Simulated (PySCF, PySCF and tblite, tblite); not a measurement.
# C₅H₁₂NSi−: a path driven as rotation about a bond, and NMR exchange

How fast is rotation about a bond in C₅H₁₂NSi− (`C/C([SiH2-])=C/N(C)C`), and when do the exchanging lines merge?

Computed with tblite 0.8.0 (tight binding) and PySCF 2.14.0 (DFT, with response routines of our own); each step states its level. Atoms count from 0 throughout.

### 1 The molecule as given

19 atoms, charge -1, multiplicity 1; geometry from: force field or distance geometry start.

Bonds of the start (Å): C0–C1 1.53, C0–H7 1.09, C0–H8 1.10, C0–H9 1.08, C1–C3 1.34, C1–Si2 1.84, C3–H12 1.11, C3–N4 1.39, C5–H13 1.10, C5–H14 1.10, C5–H15 1.09, C6–H16 1.09, C6–H17 1.09, C6–H18 1.10, N4–C5 1.47, N4–C6 1.47, Si2–H10 1.49, Si2–H11 1.49.

### 2 GFN2-xTB relaxation, start minimum

What the job is given:

```
{"job": {"xc": "GFN2-xTB", "basis": "xTB", "kind": "relax"}, "charge": -1, "multiplicity": 1}
C      2.726300    -0.534700     0.305500
C      1.382700     0.088400    -0.088800
Si     1.591500     1.685900    -0.978800
C      0.250400    -0.559400     0.222400
N     -1.108000    -0.334900     0.063300
C     -2.093800    -1.316500     0.525600
C     -1.683700     0.966200    -0.295200
H      2.602300    -1.479900     0.838800
H      3.283100     0.128400     0.976600
H      3.324800    -0.737300    -0.576000
H      0.987800     1.620300    -2.344800
H      0.956900     2.804400    -0.224300
H      0.373400    -1.524700     0.748000
H     -1.694500    -2.338300     0.456300
H     -2.355500    -1.104200     1.573400
H     -3.003200    -1.281600    -0.066000
H     -1.447500     1.228200    -1.323800
H     -1.324600     1.738900     0.385000
H     -2.778200     0.959900    -0.204600
```

Command:

```sh
$ OMP_NUM_THREADS=1 python ens_run.py task.json out
```

One launch serves the whole session.

The program printed:

```text
step      E/eV     max force
  0    -585.82161    1.855
  1    -585.93346    1.020
  2    -585.97975    0.701
  3    -586.02145    0.609
  4    -586.04957    0.734
  5    -586.07833    0.548
  6    -586.09914    0.375
  7    -586.11528    0.260
  8    -586.12591    0.290
  9    -586.13178    0.296
 10    -586.14112    0.257
 11    -586.15008    0.312
 12    -586.15895    0.321
 13    -586.16789    0.281
 14    -586.17863    0.268
 15    -586.18938    0.282
 16    -586.19828    0.223
 17    -586.20373    0.153
 18    -586.20720    0.181
 19    -586.21064    0.181
 20    -586.21410    0.165
 21    -586.21801    0.157
 22    -586.22261    0.172
 23    -586.22839    0.227
 24    -586.23573    0.260
 25    -586.24457    0.254
 26    -586.25353    0.222
 27    -586.26053    0.174
 28    -586.26547    0.142
 29    -586.26990    0.142
 30    -586.27463    0.149
 31    -586.27911    0.158
 32    -586.28253    0.131
 33    -586.28511    0.120
 34    -586.28751    0.127
 35    -586.29064    0.125
 36    -586.29488    0.122
 37    -586.29798    0.122
 38    -586.30026    0.114
 39    -586.30349    0.121
 40    -586.30705    0.149
 41    -586.31036    0.154
 42    -586.31312    0.140
 43    -586.31640    0.162
 44    -586.32129    0.176
 45    -586.32800    0.188
 46    -586.33331    0.268
 47    -586.34144    0.203
 48    -586.34712    0.200
 49    -586.35549    0.180
 50    -586.36063    0.159
 51    -586.36637    0.270
 52    -586.37268    0.208
 53    -586.38080    0.231
 54    -586.39748    0.259
 55    -586.40540    0.231
 56    -586.41294    0.184
 57    -586.41908    0.196
 58    -586.42335    0.197
 59    -586.43231    0.195
 60    -586.44195    0.226
 61    -586.44790    0.210
 62    -586.45104    0.307
 63    -586.46028    0.207
 64    -586.47011    0.177
 65    -586.47947    0.207
 66    -586.48521    0.202
 67    -586.49443    0.184
 68    -586.50396    0.181
 69    -586.51318    0.182
 70    -586.51810    0.154
 71    -586.51914    0.301
 72    -586.52398    0.144
 73    -586.52681    0.130
 74    -586.53055    0.121
 75    -586.53227    0.100
 76    -586.53437    0.098
 77    -586.53671    0.098
 78    -586.53944    0.095
 79    -586.54168    0.102
 80    -586.54389    0.107
 81    -586.54688    0.125
 82    -586.55049    0.125
 83    -586.55363    0.110
 84    -586.55488    0.096
 85    -586.55631    0.083
 86    -586.55704    0.062
 87    -586.55815    0.056
 88    -586.55860    0.048
 89    -586.55908    0.042
 90    -586.55949    0.045
 91    -586.56013    0.051
 92    -586.56081    0.060
 93    -586.56148    0.051
 94    -586.56205    0.054
 95    -586.56261    0.053
 96    -586.56319    0.051
 97    -586.56380    0.057
 98    -586.56440    0.054
 99    -586.56503    0.053
100    -586.56569    0.063
101    -586.56634    0.067
102    -586.56700    0.058
103    -586.56775    0.057
104    -586.56869    0.067
105    -586.56981    0.083
106    -586.57098    0.076
107    -586.57212    0.079
108    -586.57334    0.073
109    -586.57474    0.099
110    -586.57621    0.104
111    -586.57748    0.080
112    -586.57853    0.072
113    -586.57960    0.061
114    -586.58086    0.077
115    -586.58220    0.097
116    -586.58375    0.096
117    -586.58564    0.091
118    -586.58760    0.093
119    -586.58920    0.089
120    -586.59066    0.081
121    -586.59193    0.100
122    -586.59327    0.083
123    -586.59468    0.089
124    -586.59638    0.099
125    -586.59835    0.117
126    -586.60115    0.110
127    -586.60417    0.111
128    -586.60729    0.113
129    -586.60943    0.133
130    -586.61126    0.095
131    -586.61271    0.078
132    -586.61461    0.089
133    -586.61520    0.061
134    -586.61579    0.054
135    -586.61623    0.052
136    -586.61667    0.045
137    -586.61697    0.042
138    -586.61721    0.048
139    -586.61751    0.041
140    -586.61790    0.037
141    -586.61833    0.039
142    -586.61870    0.045
143    -586.61903    0.037
144    -586.61930    0.035
145    -586.61954    0.037
146    -586.61974    0.034
147    -586.61991    0.030
148    -586.62005    0.026
149    -586.62019    0.031
150    -586.62035    0.035
151    -586.62057    0.033
152    -586.62083    0.033
153    -586.62109    0.031
154    -586.62133    0.033
155    -586.62156    0.040
156    -586.62186    0.037
157    -586.62222    0.042
158    -586.62254    0.036
159    -586.62274    0.039
160    -586.62288    0.038
161    -586.62301    0.032
162    -586.62315    0.030
163    -586.62329    0.030
164    -586.62341    0.029
165    -586.62354    0.024
166    -586.62365    0.025
167    -586.62375    0.025
168    -586.62382    0.021
169    -586.62388    0.018
170    -586.62392    0.012
171    -586.62395    0.011
172    -586.62396    0.010
173    -586.62398    0.010
174    -586.62401    0.009
175    -586.62403    0.012
176    -586.62406    0.014
177    -586.62410    0.016
178    -586.62415    0.016
179    -586.62423    0.017
180    -586.62432    0.025
181    -586.62444    0.029
182    -586.62457    0.031
183    -586.62473    0.030
184    -586.62487    0.023
185    -586.62497    0.021
186    -586.62502    0.017
187    -586.62507    0.012
188    -586.62513    0.016
189    -586.62520    0.017
190    -586.62525    0.017
191    -586.62530    0.015
192    -586.62535    0.013
193    -586.62543    0.019
194    -586.62551    0.021
195    -586.62558    0.018
196    -586.62563    0.016
197    -586.62566    0.015
198    -586.62569    0.012
199    -586.62572    0.007
200    -586.62573    0.008
201    -586.62574    0.009
202    -586.62575    0.008
203    -586.62577    0.007
204    -586.62578    0.007
205    -586.62579    0.009
206    -586.62581    0.012
207    -586.62583    0.012
208    -586.62585    0.010
209    -586.62586    0.008
210    -586.62587    0.008
211    -586.62588    0.008
212    -586.62589    0.009
213    -586.62590    0.007
214    -586.62591    0.009
215    -586.62592    0.009
216    -586.62593    0.008
217    -586.62595    0.008
218    -586.62596    0.008
219    -586.62597    0.009
220    -586.62598    0.008
221    -586.62599    0.009
222    -586.62601    0.007
223    -586.62602    0.011
224    -586.62603    0.010
225    -586.62604    0.009
226    -586.62605    0.011
227    -586.62607    0.010
228    -586.62608    0.006
229    -586.62608    0.005
230    -586.62609    0.005
231    -586.62609    0.003
232    -586.62609    0.003
```

Hardware: 1 thread of Arm Neoverse V2, shared host.

Gain 0.804 eV; displacement 0.95 Å root mean square.

### 3 Relaxed scan, rotation

What the job is given:

```
{"job": {"xc": "GFN2-xTB", "basis": "xTB", "coordinate": [["t", [1, 3, 4, 5], 0.25], ["t", [1, 3, 4, 6], 0.25], ["t", [12, 3, 4, 5], 0.25], ["t", [12, 3, 4, 6], 0.25]], "kind": "drive"}, "charge": -1, "multiplicity": 1}
C      2.585580    -0.219602     0.520063
C      1.282893     0.055616    -0.169559
Si     1.409646     0.820713    -1.845055
C      0.168621    -0.441448     0.378482
N     -1.133472    -0.243094    -0.181282
C     -1.981933    -1.387803     0.004834
C     -1.755875     0.972986     0.285162
H      2.456927    -0.808753     1.436009
H      3.079259     0.719037     0.786057
H      3.260026    -0.759185    -0.146769
H      0.270200     1.729761    -2.027086
H      2.550015     1.758227    -1.717769
H      0.183445    -0.991800     1.335222
H     -1.491560    -2.263886    -0.420391
H     -2.205161    -1.601483     1.072884
H     -2.933457    -1.232021    -0.512931
H     -1.077274     1.798528     0.084116
H     -1.987488     0.959883     1.370408
H     -2.690196     1.143575    -0.259858
```

The program printed:

```text
point  coordinate     E/eV
  0     41.700     -586.61433
  1     56.600     -586.58037
  2     71.600     -586.54045
  3     87.400     -586.54114
  4    102.300     -586.58520
  5    117.200     -586.61564
  6    132.100     -586.63194
  7    147.200     -586.64930
  8    162.200     -586.67783
  9    176.900     -586.69065
 10    191.600     -586.66291
 11    206.700     -586.62835
```

Hardware: 1 thread of Arm Neoverse V2, shared host.

The highest point is number 2, 1.7 kcal/mol above the first.

### 4 Nudged elastic band, leg 1

Changed since step 3:

```diff
@@ -1,2 +1,2 @@
-{"job": {"xc": "GFN2-xTB", "basis": "xTB", "coordinate": [["t", [1, 3, 4, 5], 0.25], ["t", [1, 3, 4, 6], 0.25], ["t", [12, 3, 4, 5], 0.25], ["t", [12, 3, 4, 6], 0.25]], "kind": "drive"}, "charge": -1, "multiplicity": 1}
+{"job": {"xc": "GFN2-xTB", "basis": "xTB", "kind": "neb"}, "charge": -1, "multiplicity": 1}
 C      2.585580    -0.219602     0.520063
```

The program printed:

```text
image   E - E0 / eV
  0       0.0000
  1       0.0435
  2       0.1118
  3       0.0421
  4       0.0007
  5      -0.0304
  6      -0.0675
```

The highest point is number 2, 2.6 kcal/mol above the first.

### 5 Saddle search, leg 1

What the job is given:

```
{"job": {"xc": "GFN2-xTB", "basis": "xTB", "kind": "saddle"}, "charge": -1, "multiplicity": 1}
C      2.531885    -0.359591     0.367509
C      1.218691     0.132119    -0.189459
Si     1.533739     1.506759    -1.402007
C      0.172728    -0.665089     0.073902
N     -1.214116    -0.555568    -0.284343
C     -2.053305    -1.358586     0.573162
C     -1.722164     0.792130    -0.361910
H      2.399940    -1.138370     1.127016
H      3.077516     0.468159     0.824076
H      3.168374    -0.762012    -0.424660
H      0.419894     2.490517    -1.436473
H      2.564926     2.331691    -0.726604
H      0.343182    -1.586477     0.637072
H     -1.719496    -2.397462     0.558961
H     -2.056344    -1.012606     1.625952
H     -3.084082    -1.322809     0.205179
H     -1.079753     1.377874    -1.004802
H     -1.771104     1.284469     0.626382
H     -2.730512     0.774853    -0.788952
```

The program printed:

```text
step      E/eV     max force
  0    -586.51433   0.0474
  1    -586.52292   0.0428
  2    -586.52802   0.0948
  3    -586.52572   0.0347
  4    -586.52845   0.0395
  5    -586.53142   0.0472
  6    -586.53378   0.0362
  7    -586.53598   0.0516
  8    -586.53706   0.0817
  9    -586.53584   0.1272
 10    -586.53742   0.0230
 11    -586.53755   0.0037
lowest wavenumbers (cm-1): -77.7 108.4 126.3 149.3 198.9 227.6
```

Hardware: 1 thread of Arm Neoverse V2, shared host.

Point group C1; 1 imaginary mode, 78i cm⁻¹, carried by C6, C5, Si2, H16. Steps downhill from it reached both ends.

### 6 Saddle search, other pyramid

What the job is given:

```
{"job": {"xc": "GFN2-xTB", "basis": "xTB", "kind": "saddle"}, "charge": -1, "multiplicity": 1}
C      2.549198    -0.340317     0.348400
C      1.217924     0.136912    -0.168366
Si     1.425839     1.494218    -1.428103
C      0.169818    -0.623668     0.170117
N     -1.203593    -0.542127    -0.230134
C     -1.410787     0.345428    -1.345951
C     -1.890303    -1.793193    -0.429940
H      2.471378    -1.257660     0.945647
H      3.015267     0.428493     0.971107
H      3.228762    -0.531267    -0.484492
H      0.520913     2.617472    -1.073834
H      2.729537     2.100200    -1.059279
H      0.334931    -1.498666     0.805957
H     -0.950024     1.313055    -1.141561
H     -0.998351    -0.038511    -2.300961
H     -2.485508     0.500034    -1.486522
H     -1.744534    -2.418675     0.440447
H     -1.536050    -2.338434    -1.324783
H     -2.960795    -1.596455    -0.553677
```

The program printed:

```text
step      E/eV     max force
  0    -586.48234   0.6478
  1    -586.55833   0.1968
  2    -586.57078   0.0524
  3    -586.57131   0.0625
  4    -586.57173   0.0350
  5    -586.57185   0.0357
  6    -586.57200   0.0041
lowest wavenumbers (cm-1): -55.4 124.0 145.7 170.7 190.9 230.3
```

Point group C1; 1 imaginary mode, 55i cm⁻¹, carried by C5, C6, Si2, H13. It was not shown to link both ends.

### 7 Shieldings, start: PBE0/pcSseg-1

What the job is given:

```
{"job": {"kind": "nmr", "xc": "PBE0", "basis": "pcSseg-1", "pop": false}, "charge": -1, "multiplicity": 1}
C      2.585580    -0.219602     0.520063
C      1.282893     0.055616    -0.169559
Si     1.409646     0.820713    -1.845055
C      0.168621    -0.441448     0.378482
N     -1.133472    -0.243094    -0.181282
C     -1.981933    -1.387803     0.004834
C     -1.755875     0.972986     0.285162
H      2.456927    -0.808753     1.436009
H      3.079259     0.719037     0.786057
H      3.260026    -0.759185    -0.146769
H      0.270200     1.729761    -2.027086
H      2.550015     1.758227    -1.717769
H      0.183445    -0.991800     1.335222
H     -1.491560    -2.263886    -0.420391
H     -2.205161    -1.601483     1.072884
H     -2.933457    -1.232021    -0.512931
H     -1.077274     1.798528     0.084116
H     -1.987488     0.959883     1.370408
H     -2.690196     1.143575    -0.259858
```

The program printed:

```text
coarse grid: 15560 points
cycle   1  E = -541.3429951714  dE =  6.265e-01  |g| = 5.085e-01  |ddm| = 3.829e+00
cycle   2  E = -541.3096298915  dE =  3.337e-02  |g| = 6.463e-01  |ddm| = 2.029e+00
cycle   3  E = -541.4306822831  dE = -1.211e-01  |g| = 9.995e-02  |ddm| = 1.144e+00
cycle   4  E = -541.4332363822  dE = -2.554e-03  |g| = 3.336e-02  |ddm| = 1.618e-01
cycle   5  E = -541.4334752368  dE = -2.389e-04  |g| = 1.078e-02  |ddm| = 4.040e-02
cycle   6  E = -541.4335008958  dE = -2.566e-05  |g| = 5.403e-03  |ddm| = 2.055e-02
cycle   7  E = -541.4335076904  dE = -6.795e-06  |g| = 8.825e-04  |ddm| = 6.096e-03
final grid: 143424 points
cycle   8  E = -541.4733984609  dE = -3.460e-05  |g| = 8.761e-03  |ddm| = 4.025e-02
cycle   9  E = -541.4733864548  dE =  1.201e-05  |g| = 1.079e-02  |ddm| = 2.262e-02
cycle  10  E = -541.4734187338  dE = -3.228e-05  |g| = 1.315e-03  |ddm| = 1.490e-02
cycle  11  E = -541.4734191921  dE = -4.583e-07  |g| = 2.457e-04  |ddm| = 2.103e-03
cycle  12  E = -541.4734192032  dE = -1.106e-08  |g| = 1.146e-04  |ddm| = 3.379e-04
cycle  13  E = -541.4734192062  dE = -3.086e-09  |g| = 3.657e-05  |ddm| = 1.444e-04
cycle  14  E = -541.4734192066  dE = -3.522e-10  |g| = 6.221e-06  |ddm| = 5.562e-05
converged SCF energy = -541.4734192066

GIAO shielding tensors (ppm)
atom      isotropic    diamagn.    paramagn.     s11        s22        s33       span
  0 C      160.923     247.484     -86.560    138.792    153.150    190.827     52.035
  1 C       25.379     254.863    -229.483   -131.577     32.051    175.665    307.242
  2 Si     477.251     882.207    -404.956    411.524    446.009    574.221    162.697
  3 C       55.620     256.788    -201.168    -27.647     81.086    113.420    141.067
  4 N      210.657     321.626    -110.969    173.045    208.498    250.428     77.383
  5 C      138.739     246.021    -107.282    112.509    120.260    183.449     70.940
  6 C      140.317     246.915    -106.598    113.463    126.079    181.407     67.944
  7 H       30.591      31.442      -0.851     27.036     29.325     35.412      8.375
  8 H       29.484      30.028      -0.543     25.227     28.849     34.377      9.149
  9 H       29.117      29.344      -0.227     24.677     28.784     33.888      9.211
 10 H       28.183      32.381      -4.198     23.349     28.645     32.553      9.204
 11 H       28.914      32.090      -3.176     25.024     28.552     33.165      8.142
 12 H       27.033      35.354      -8.321     24.841     26.263     29.994      5.153
 13 H       29.199      30.551      -1.352     24.888     27.147     35.562     10.673
 14 H       29.945      30.199      -0.253     26.741     27.787     35.308      8.567
 15 H       29.440      30.155      -0.715     24.985     27.304     36.030     11.045
 16 H       27.943      31.636      -3.693     22.573     28.637     32.617     10.044
 17 H       30.314      30.986      -0.672     27.012     28.288     35.641      8.628
 18 H       29.641      31.013      -1.372     25.685     27.094     36.143     10.459
```

Run time: 20 s. Hardware: 1 thread of Arm Neoverse V2, shared host; peak memory 0.86 GiB.

In short: HOMO 0.71 eV, LUMO 4.81 eV.

(Part 1 of 3 ends here.)
